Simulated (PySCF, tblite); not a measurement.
# AsF3H4O2, a solvent cluster: infrared bands, interaction energy, NMR shifts, spin-spin couplings and electronic excitations, part 2 of 4

tblite 0.8.0 and PySCF 2.14.0. Atoms count from 0, parts from 1. The steps go on from the part before.

## Step 4: Interaction energy: PBE0-D3(BJ)/def2-SVPD

The job: settings as JSON, then the geometry in Å.

```
{"job": {"kind": "inter", "xc": "PBE0", "basis": "def2-SVPD", "disp": "d3bj", "pairs": true}, "charge": 0, "multiplicity": 1, "parts": [{"atoms": "0-3", "charge": 0, "multiplicity": 1}, {"atoms": "4-6", "charge": 0, "multiplicity": 1}, {"atoms": "7-9", "charge": 0, "multiplicity": 1}]}
F      0.642318     0.371502    -0.862939
As    -0.341342     1.662823    -0.319194
F     -1.428637     0.539384     0.493586
F      0.548211     1.844463     1.168870
O      1.667036     2.921234    -1.077154
H      1.414865     3.758395    -0.670243
H      2.440570     2.589361    -0.612242
O     -0.206328     4.452879     0.561862
H     -0.989493     4.970111     0.360434
H     -0.264378     4.193905     1.486059
```

Method: PBE0-D3(BJ)/def2-SVPD interaction energy, counterpoise and uncorrected, gas phase.

Output:

```text
part 1, own basis, geometry of the cluster
coarse grid: 23232 points
cycle   1  E = -2534.2939428067  dE = -4.358e-01  |g| = 8.800e-01  |ddm| = 2.387e+00
cycle   2  E = -2533.9727773451  dE =  3.212e-01  |g| = 1.656e+00  |ddm| = 2.007e+00
cycle   3  E = -2534.4340022664  dE = -4.612e-01  |g| = 5.979e-02  |ddm| = 1.184e+00
cycle   4  E = -2534.4342049050  dE = -2.026e-04  |g| = 4.798e-02  |ddm| = 9.682e-02
cycle   5  E = -2534.4345261274  dE = -3.212e-04  |g| = 1.515e-02  |ddm| = 3.825e-02
cycle   6  E = -2534.4345633340  dE = -3.721e-05  |g| = 1.681e-03  |ddm| = 1.147e-02
cycle   7  E = -2534.4345637802  dE = -4.462e-07  |g| = 2.943e-04  |ddm| = 1.379e-03
final grid: 47888 points
cycle   8  E = -2534.4345186893  dE = -7.480e-08  |g| = 3.348e-04  |ddm| = 1.524e-03
cycle   9  E = -2534.4345186597  dE =  2.961e-08  |g| = 5.343e-04  |ddm| = 5.754e-04
cycle  10  E = -2534.4345187057  dE = -4.594e-08  |g| = 5.872e-05  |ddm| = 3.759e-04
cycle  11  E = -2534.4345187061  dE = -3.984e-10  |g| = 7.459e-06  |ddm| = 4.384e-05
converged SCF energy = -2534.4345187061

part 2, own basis, geometry of the cluster
coarse grid: 2328 points
cycle   1  E = -76.2116689077  dE = -2.146e-02  |g| = 6.004e-01  |ddm| = 1.361e+00
cycle   2  E = -76.1139531195  dE =  9.772e-02  |g| = 9.329e-01  |ddm| = 8.561e-01
cycle   3  E = -76.2808864620  dE = -1.669e-01  |g| = 2.896e-02  |ddm| = 5.146e-01
cycle   4  E = -76.2810514663  dE = -1.650e-04  |g| = 4.284e-03  |ddm| = 1.918e-02
cycle   5  E = -76.2810545615  dE = -3.095e-06  |g| = 5.735e-04  |ddm| = 2.391e-03
final grid: 21952 points
cycle   6  E = -76.2954964397  dE = -7.529e-06  |g| = 3.276e-03  |ddm| = 1.187e-02
cycle   7  E = -76.2954942312  dE =  2.208e-06  |g| = 4.769e-03  |ddm| = 4.521e-03
cycle   8  E = -76.2954983888  dE = -4.158e-06  |g| = 6.390e-05  |ddm| = 2.637e-03
cycle   9  E = -76.2954983899  dE = -1.025e-09  |g| = 1.044e-05  |ddm| = 5.997e-05
cycle  10  E = -76.2954983899  dE = -2.426e-11  |g| = 1.585e-06  |ddm| = 7.966e-06
converged SCF energy = -76.2954983899

part 3, own basis, geometry of the cluster
coarse grid: 2328 points
cycle   1  E = -76.2115829488  dE = -1.845e-02  |g| = 6.007e-01  |ddm| = 1.364e+00
cycle   2  E = -76.1145807952  dE =  9.700e-02  |g| = 9.313e-01  |ddm| = 8.564e-01
cycle   3  E = -76.2807966472  dE = -1.662e-01  |g| = 2.885e-02  |ddm| = 5.144e-01
cycle   4  E = -76.2809603213  dE = -1.637e-04  |g| = 4.268e-03  |ddm| = 1.913e-02
cycle   5  E = -76.2809633958  dE = -3.074e-06  |g| = 5.711e-04  |ddm| = 2.389e-03
final grid: 21952 points
cycle   6  E = -76.2955729810  dE = -7.259e-06  |g| = 3.226e-03  |ddm| = 1.148e-02
cycle   7  E = -76.2955708536  dE =  2.127e-06  |g| = 4.688e-03  |ddm| = 4.436e-03
cycle   8  E = -76.2955748679  dE = -4.014e-06  |g| = 5.846e-05  |ddm| = 2.595e-03
cycle   9  E = -76.2955748688  dE = -9.040e-10  |g| = 5.833e-06  |ddm| = 5.546e-05
converged SCF energy = -76.2955748688

part 1, own basis, relaxed alone
coarse grid: 23232 points
cycle   1  E = -2534.3050677737  dE = -3.946e-01  |g| = 8.614e-01  |ddm| = 2.469e+00
cycle   2  E = -2534.0372043987  dE =  2.679e-01  |g| = 1.554e+00  |ddm| = 1.928e+00
cycle   3  E = -2534.4361686028  dE = -3.990e-01  |g| = 4.677e-02  |ddm| = 1.120e+00
cycle   4  E = -2534.4364364404  dE = -2.678e-04  |g| = 2.448e-02  |ddm| = 8.245e-02
cycle   5  E = -2534.4365035492  dE = -6.711e-05  |g| = 2.795e-03  |ddm| = 1.827e-02
cycle   6  E = -2534.4365047007  dE = -1.151e-06  |g| = 3.098e-04  |ddm| = 2.381e-03
final grid: 47888 points
cycle   7  E = -2534.4365111229  dE = -4.600e-08  |g| = 3.224e-04  |ddm| = 1.109e-03
cycle   8  E = -2534.4365111003  dE =  2.263e-08  |g| = 4.837e-04  |ddm| = 5.393e-04
cycle   9  E = -2534.4365111373  dE = -3.705e-08  |g| = 6.633e-05  |ddm| = 3.458e-04
cycle  10  E = -2534.4365111379  dE = -5.680e-10  |g| = 5.896e-06  |ddm| = 4.907e-05
converged SCF energy = -2534.4365111379

part 2, own basis, relaxed alone
coarse grid: 2328 points
cycle   1  E = -76.2117619024  dE = -1.648e-02  |g| = 6.006e-01  |ddm| = 1.366e+00
cycle   2  E = -76.1153401186  dE =  9.642e-02  |g| = 9.298e-01  |ddm| = 8.551e-01
cycle   3  E = -76.2809013798  dE = -1.656e-01  |g| = 2.876e-02  |ddm| = 5.134e-01
cycle   4  E = -76.2810640038  dE = -1.626e-04  |g| = 4.251e-03  |ddm| = 1.907e-02
cycle   5  E = -76.2810670523  dE = -3.048e-06  |g| = 5.690e-04  |ddm| = 2.385e-03
final grid: 21952 points
cycle   6  E = -76.2955828010  dE = -7.664e-06  |g| = 3.564e-03  |ddm| = 1.275e-02
cycle   7  E = -76.2955801994  dE =  2.602e-06  |g| = 5.186e-03  |ddm| = 4.990e-03
cycle   8  E = -76.2955851117  dE = -4.912e-06  |g| = 5.635e-05  |ddm| = 2.865e-03
cycle   9  E = -76.2955851126  dE = -9.202e-10  |g| = 4.773e-06  |ddm| = 5.992e-05
converged SCF energy = -76.2955851126

part 3, own basis, relaxed alone: E = -76.2955851126 (as before)

cluster
final grid: 91792 points
cycle   1  E = -2687.0456739528  dE = -2.732e-02  |g| = 9.431e-02  |ddm| = 1.099e+00
cycle   2  E = -2687.0441397386  dE =  1.534e-03  |g| = 1.377e-01  |ddm| = 2.022e-01
cycle   3  E = -2687.0476061047  dE = -3.466e-03  |g| = 1.221e-02  |ddm| = 1.045e-01
cycle   4  E = -2687.0476247448  dE = -1.864e-05  |g| = 7.441e-03  |ddm| = 1.351e-02
cycle   5  E = -2687.0476339582  dE = -9.213e-06  |g| = 1.836e-03  |ddm| = 6.834e-03
cycle   6  E = -2687.0476345707  dE = -6.126e-07  |g| = 4.273e-04  |ddm| = 2.109e-03
cycle   7  E = -2687.0476345978  dE = -2.707e-08  |g| = 1.706e-04  |ddm| = 4.086e-04
cycle   8  E = -2687.0476346025  dE = -4.668e-09  |g| = 2.835e-05  |ddm| = 1.318e-04
cycle   9  E = -2687.0476346026  dE = -9.186e-11  |g| = 8.811e-06  |ddm| = 3.651e-05
converged SCF energy = -2687.0476346026

part 1 in the basis of the cluster
final grid: 91792 points
cycle   1  E = -2534.4361168737  dE = -1.593e-03  |g| = 2.403e-03  |ddm| = 6.496e-01
cycle   2  E = -2534.4361185532  dE = -1.680e-06  |g| = 1.479e-03  |ddm| = 2.719e-02
cycle   3  E = -2534.4361187661  dE = -2.129e-07  |g| = 1.033e-03  |ddm| = 2.786e-03
cycle   4  E = -2534.4361189310  dE = -1.648e-07  |g| = 1.863e-04  |ddm| = 8.948e-04
cycle   5  E = -2534.4361189364  dE = -5.401e-09  |g| = 5.886e-05  |ddm| = 2.200e-04
cycle   6  E = -2534.4361189368  dE = -4.243e-10  |g| = 1.644e-05  |ddm| = 5.076e-05
converged SCF energy = -2534.4361189368

part 2 in the basis of the cluster
final grid: 91792 points
cycle   1  E = -76.2964226858  dE = -9.264e-04  |g| = 2.095e-03  |ddm| = 5.370e-01
cycle   2  E = -76.2964245261  dE = -1.840e-06  |g| = 2.269e-04  |ddm| = 2.537e-02
cycle   3  E = -76.2964245399  dE = -1.371e-08  |g| = 9.683e-05  |ddm| = 1.702e-03
cycle   4  E = -76.2964245412  dE = -1.360e-09  |g| = 4.091e-05  |ddm| = 9.070e-05
cycle   5  E = -76.2964245415  dE = -3.039e-10  |g| = 4.950e-06  |ddm| = 3.088e-05
converged SCF energy = -76.2964245415

part 3 in the basis of the cluster
final grid: 91792 points
cycle   1  E = -76.2964630321  dE = -8.909e-04  |g| = 2.339e-03  |ddm| = 4.913e-01
cycle   2  E = -76.2964653261  dE = -2.294e-06  |g| = 5.866e-04  |ddm| = 2.346e-02
cycle   3  E = -76.2964653292  dE = -3.088e-09  |g| = 6.101e-04  |ddm| = 1.575e-03
cycle   4  E = -76.2964653958  dE = -6.661e-08  |g| = 1.011e-04  |ddm| = 4.539e-04
cycle   5  E = -76.2964653977  dE = -1.833e-09  |g| = 2.195e-06  |ddm| = 6.531e-05
cycle   6  E = -76.2964653977  dE = -1.478e-12  |g| = 8.174e-07  |ddm| = 7.701e-06
converged SCF energy = -76.2964653977

parts 1 and 2 in the basis of the cluster
final grid: 91792 points
cycle   1  E = -2610.7393488319  dE = -1.937e-02  |g| = 8.248e-02  |ddm| = 9.274e-01
cycle   2  E = -2610.7382211238  dE =  1.128e-03  |g| = 1.189e-01  |ddm| = 1.672e-01
cycle   3  E = -2610.7408224357  dE = -2.601e-03  |g| = 1.027e-02  |ddm| = 9.097e-02
cycle   4  E = -2610.7408363049  dE = -1.387e-05  |g| = 6.050e-03  |ddm| = 1.153e-02
cycle   5  E = -2610.7408423145  dE = -6.010e-06  |g| = 1.684e-03  |ddm| = 5.702e-03
cycle   6  E = -2610.7408428371  dE = -5.226e-07  |g| = 2.740e-04  |ddm| = 1.686e-03
cycle   7  E = -2610.7408428474  dE = -1.036e-08  |g| = 1.433e-04  |ddm| = 2.972e-04
cycle   8  E = -2610.7408428508  dE = -3.353e-09  |g| = 2.216e-05  |ddm| = 1.115e-04
cycle   9  E = -2610.7408428509  dE = -8.276e-11  |g| = 7.324e-06  |ddm| = 3.118e-05
converged SCF energy = -2610.7408428509

parts 1 and 3 in the basis of the cluster
final grid: 91792 points
cycle   1  E = -2610.7378751436  dE = -7.196e-03  |g| = 3.775e-02  |ddm| = 8.416e-01
cycle   2  E = -2610.7376583997  dE =  2.167e-04  |g| = 5.463e-02  |ddm| = 8.595e-02
cycle   3  E = -2610.7382009540  dE = -5.426e-04  |g| = 5.279e-03  |ddm| = 3.876e-02
cycle   4  E = -2610.7382047378  dE = -3.784e-06  |g| = 2.858e-03  |ddm| = 5.561e-03
cycle   5  E = -2610.7382060296  dE = -1.292e-06  |g| = 8.806e-04  |ddm| = 2.607e-03
cycle   6  E = -2610.7382061845  dE = -1.549e-07  |g| = 1.736e-04  |ddm| = 1.047e-03
cycle   7  E = -2610.7382061893  dE = -4.723e-09  |g| = 7.847e-05  |ddm| = 1.831e-04
cycle   8  E = -2610.7382061903  dE = -9.982e-10  |g| = 1.073e-05  |ddm| = 5.939e-05
converged SCF energy = -2610.7382061903

parts 2 and 3 in the basis of the cluster
final grid: 91792 points
cycle   1  E = -152.5966206570  dE = -4.058e-03  |g| = 1.271e-02  |ddm| = 7.686e-01
cycle   2  E = -152.5966578232  dE = -3.717e-05  |g| = 8.267e-03  |ddm| = 5.096e-02
cycle   3  E = -152.5966681057  dE = -1.028e-05  |g| = 3.871e-03  |ddm| = 7.429e-03
cycle   4  E = -152.5966708064  dE = -2.701e-06  |g| = 4.852e-04  |ddm| = 3.026e-03
cycle   5  E = -152.5966708614  dE = -5.494e-08  |g| = 9.520e-05  |ddm| = 7.528e-04
cycle   6  E = -152.5966708627  dE = -1.302e-09  |g| = 5.165e-05  |ddm| = 9.268e-05
cycle   7  E = -152.5966708632  dE = -4.879e-10  |g| = 7.909e-06  |ddm| = 3.327e-05
converged SCF energy = -152.5966708632

Interaction energy (kcal/mol)
  counterpoise      -13.814
  uncorrected       -15.958
  dispersion part    -2.126
  deformation         1.311
  binding           -12.503

Decomposition of the uncorrected value (kcal/mol)
  electrostatic     -36.243
  Pauli              40.788
  orbital           -18.376
  dispersion         -2.126

Charge of each part in the cluster: -0.088 0.062 0.026

Pairs (kcal/mol): 1-2 -6.213, 1-3 -4.326, 2-3 -2.696
  two-body sum -13.235, many-body rest -0.579
```

Run time: 88 s. Hardware: 1 thread of Arm Neoverse N1, shared host; peak memory 0.59 GiB.

Contacts at this geometry (a selection, picked against the atoms' radii; other short pairs can be missing):

```
   atoms  distance (Å)  kind (by distance and angle)  angle (°)
As1···O4          2.49                pnictogen bond        164
 H5···O7          2.15                 hydrogen bond        136
```

The decomposition goes in steps from the parts' own densities: electrostatics between them unchanged, then the rise on making their orbitals orthogonal (called Pauli here; it holds the exchange-correlation between the parts too, so it can be small or negative at long range), then orbital relaxation, then the dispersion term. Charges of the parts share the cluster's density out in proportion to the parts' own densities.

The SCF energies in the log hold no dispersion term; the tabulated energies do.

The parts:

```
part     SMILES  deformation (kcal/mol)  HOMO alone (eV)  charge in the cluster (e)
   1  F[As](F)F                    1.25           -10.29                     -0.088
   2          O                    0.05            -9.12                      0.062
   3          O                    0.01            -9.12                      0.026
```

## Step 5: Shielding tensors: PBE0/pcSseg-1

The job: settings as JSON, then the geometry in Å.

```
{"job": {"kind": "nmr", "xc": "PBE0", "basis": "pcSseg-1"}, "charge": 0, "multiplicity": 1, "parts": [{"atoms": "0-3", "charge": 0, "multiplicity": 1}, {"atoms": "4-6", "charge": 0, "multiplicity": 1}, {"atoms": "7-9", "charge": 0, "multiplicity": 1}]}
F      0.642318     0.371502    -0.862939
As    -0.341342     1.662823    -0.319194
F     -1.428637     0.539384     0.493586
F      0.548211     1.844463     1.168870
O      1.667036     2.921234    -1.077154
H      1.414865     3.758395    -0.670243
H      2.440570     2.589361    -0.612242
O     -0.206328     4.452879     0.561862
H     -0.989493     4.970111     0.360434
H     -0.264378     4.193905     1.486059
```

Method: GIAO PBE0/pcSseg-1 NMR shielding, non-relativistic, gas phase.

Output:

```text
coarse grid: 43480 points
cycle   1  E = -2687.0752081455  dE = -4.317e-01  |g| = 1.450e+00  |ddm| = 2.692e+00
cycle   2  E = -2686.7075871103  dE =  3.676e-01  |g| = 2.090e+00  |ddm| = 1.882e+00
cycle   3  E = -2687.3508614380  dE = -6.433e-01  |g| = 1.684e-01  |ddm| = 1.203e+00
cycle   4  E = -2687.3539850221  dE = -3.124e-03  |g| = 9.747e-02  |ddm| = 1.376e-01
cycle   5  E = -2687.3554417644  dE = -1.457e-03  |g| = 1.539e-02  |ddm| = 5.381e-02
cycle   6  E = -2687.3554724351  dE = -3.067e-05  |g| = 5.379e-03  |ddm| = 8.969e-03
cycle   7  E = -2687.3554759121  dE = -3.477e-06  |g| = 1.656e-03  |ddm| = 3.469e-03
final grid: 91792 points
cycle   8  E = -2687.3554520997  dE =  4.809e-07  |g| = 2.546e-03  |ddm| = 2.231e-03
cycle   9  E = -2687.3554504468  dE =  1.653e-06  |g| = 4.197e-03  |ddm| = 3.283e-03
cycle  10  E = -2687.3554530288  dE = -2.582e-06  |g| = 1.948e-04  |ddm| = 2.075e-03
cycle  11  E = -2687.3554530328  dE = -4.034e-09  |g| = 2.888e-05  |ddm| = 9.937e-05
cycle  12  E = -2687.3554530330  dE = -1.260e-10  |g| = 6.214e-06  |ddm| = 1.797e-05
converged SCF energy = -2687.3554530330

GIAO shielding tensors (ppm)
atom      isotropic    diamagn.    paramagn.     s11        s22        s33       span
  0 F      226.935     481.786    -254.851    120.542    203.783    356.479    235.937
  1 As    1078.023    2869.569   -1791.545    861.766    971.476   1400.827    539.061
  2 F      202.234     481.298    -279.064     56.308    194.627    355.767    299.459
  3 F      225.487     482.604    -257.117    118.538    194.847    363.077    244.539
  4 O      277.827     388.996    -111.170    249.262    275.830    308.387     59.125
  5 H       28.128      28.450      -0.322     19.143     24.491     40.750     21.607
  6 H       29.477      30.270      -0.794     23.403     24.698     40.328     16.925
  7 O      309.224     389.221     -79.996    281.953    315.043    330.677     48.724
  8 H       30.093      29.031       1.062     22.944     23.691     43.643     20.699
  9 H       29.725      30.167      -0.441     21.867     26.600     40.710     18.842

== part 1 alone, relaxed ==
coarse grid: 23232 points
cycle   1  E = -2534.4946028623  dE = -4.473e-01  |g| = 1.195e+00  |ddm| = 2.044e+00
cycle   2  E = -2534.1681049768  dE =  3.265e-01  |g| = 1.867e+00  |ddm| = 1.632e+00
cycle   3  E = -2534.6603271301  dE = -4.922e-01  |g| = 1.535e-01  |ddm| = 1.049e+00
cycle   4  E = -2534.6635640191  dE = -3.237e-03  |g| = 5.169e-02  |ddm| = 9.734e-02
cycle   5  E = -2534.6637929023  dE = -2.289e-04  |g| = 3.781e-03  |ddm| = 2.353e-02
cycle   6  E = -2534.6637947771  dE = -1.875e-06  |g| = 5.491e-04  |ddm| = 3.012e-03
final grid: 47888 points
cycle   7  E = -2534.6637713053  dE = -7.975e-08  |g| = 4.197e-04  |ddm| = 9.619e-04
cycle   8  E = -2534.6637712739  dE =  3.131e-08  |g| = 6.213e-04  |ddm| = 5.313e-04
cycle   9  E = -2534.6637713312  dE = -5.727e-08  |g| = 7.293e-05  |ddm| = 3.320e-04
cycle  10  E = -2534.6637713320  dE = -8.176e-10  |g| = 4.307e-06  |ddm| = 4.903e-05
converged SCF energy = -2534.6637713320

GIAO shielding tensors (ppm)
atom      isotropic    diamagn.    paramagn.     s11        s22        s33       span
  0 F      199.175     477.824    -278.649     50.588    191.411    355.526    304.939
  1 As     995.708    2867.944   -1872.236    836.672    836.791   1313.661    476.989
  2 F      199.180     477.825    -278.644     50.634    191.385    355.523    304.889
  3 F      199.107     477.821    -278.714     50.465    191.270    355.585    305.120

== part 2 alone, relaxed ==
coarse grid: 2328 points
cycle   1  E = -76.2434206285  dE = -2.809e-03  |g| = 6.485e-01  |ddm| = 1.204e+00
cycle   2  E = -76.1930701714  dE =  5.035e-02  |g| = 8.513e-01  |ddm| = 7.416e-01
cycle   3  E = -76.3169827436  dE = -1.239e-01  |g| = 2.341e-02  |ddm| = 4.312e-01
cycle   4  E = -76.3170722811  dE = -8.954e-05  |g| = 2.852e-03  |ddm| = 1.038e-02
cycle   5  E = -76.3170734393  dE = -1.158e-06  |g| = 3.159e-04  |ddm| = 1.258e-03
final grid: 21952 points
cycle   6  E = -76.3318733222  dE = -7.152e-06  |g| = 2.965e-03  |ddm| = 6.091e-03
cycle   7  E = -76.3318723885  dE =  9.337e-07  |g| = 3.764e-03  |ddm| = 3.074e-03
cycle   8  E = -76.3318746547  dE = -2.266e-06  |g| = 9.247e-05  |ddm| = 1.755e-03
cycle   9  E = -76.3318746563  dE = -1.556e-09  |g| = 5.306e-06  |ddm| = 5.412e-05
cycle  10  E = -76.3318746563  dE = -5.613e-12  |g| = 7.338e-07  |ddm| = 3.901e-06
converged SCF energy = -76.3318746563

GIAO shielding tensors (ppm)
atom      isotropic    diamagn.    paramagn.     s11        s22        s33       span
  0 O      336.097     384.128     -48.030    311.425    340.240    356.628     45.203
  1 H       30.861      30.793       0.067     23.646     25.079     43.857     20.211
  2 H       30.861      30.795       0.067     23.647     25.079     43.858     20.211
```

Wall time 33 s (1 thread of Arm Neoverse N1, shared host); peak memory 0.68 GiB.

The references, computed at this level on geometries of the same kind, shield at (ppm): 1H TMS 31.72, 19F CFCl3 170.9, 17O H2O 336.1, 75As AsH3 1989. Their shielding less the atom's gives the shift. The references are single molecules in the gas phase, so shifts against H2O, NH3, PH3, H3PO4 or CFCl3 are not on the usual liquid scales and can be off by tens of ppm. Shifts against hydride references such as AlH4− lie on their own scale.

```
atoms            environment  σ (ppm)  δ (ppm)
   H5  hydrogen on an oxygen    28.13     3.59
   H6  hydrogen on an oxygen    29.48     2.24
   H9  hydrogen on an oxygen    29.73     1.99
   H8  hydrogen on an oxygen    30.09     1.62
   F2  fluorine bonded to As    202.2    -31.3
   F3  fluorine bonded to As    225.5    -54.5
   F0  fluorine bonded to As    226.9    -56.0
  As1  arsenic bonded to 3 F     1078      911
   O4   oxygen bonded to 2 H    277.8     58.3
   O7   oxygen bonded to 2 H    309.2     26.9
```

Charges from the same density, by scheme (e):

```
atoms  Mulliken    IAO  Hirshfeld  ESP fit
   F0     -0.47  -0.50      -0.21    -0.22
  As1      1.32   1.42       0.53     0.65
   F2     -0.49  -0.52      -0.26    -0.31
   F3     -0.50  -0.52      -0.22    -0.26
   O4     -0.43  -0.66      -0.26    -0.74
   O7     -0.45  -0.69      -0.27    -0.82
```

Mayer bond orders: F0–As1 0.83, As1–F2 0.81, As1–F3 0.76.

What binding changes (parts relaxed alone, same level, their own basis):

```
atom  σ alone (ppm)  σ in the cluster  shift on binding (ppm)
 As1         995.71           1078.02                  -82.31
  O4         336.10            277.83                  +58.27
  F0         199.18            226.93                  -27.76
  O7         336.10            309.22                  +26.87
  F3         199.11            225.49                  -26.38
  H5          30.86             28.13                   +2.73
  H6          30.86             29.48                   +1.38
  H9          30.86             29.73                   +1.14
  H8          30.86             30.09                   +0.77
```

(Continued in part 3 of 4.)
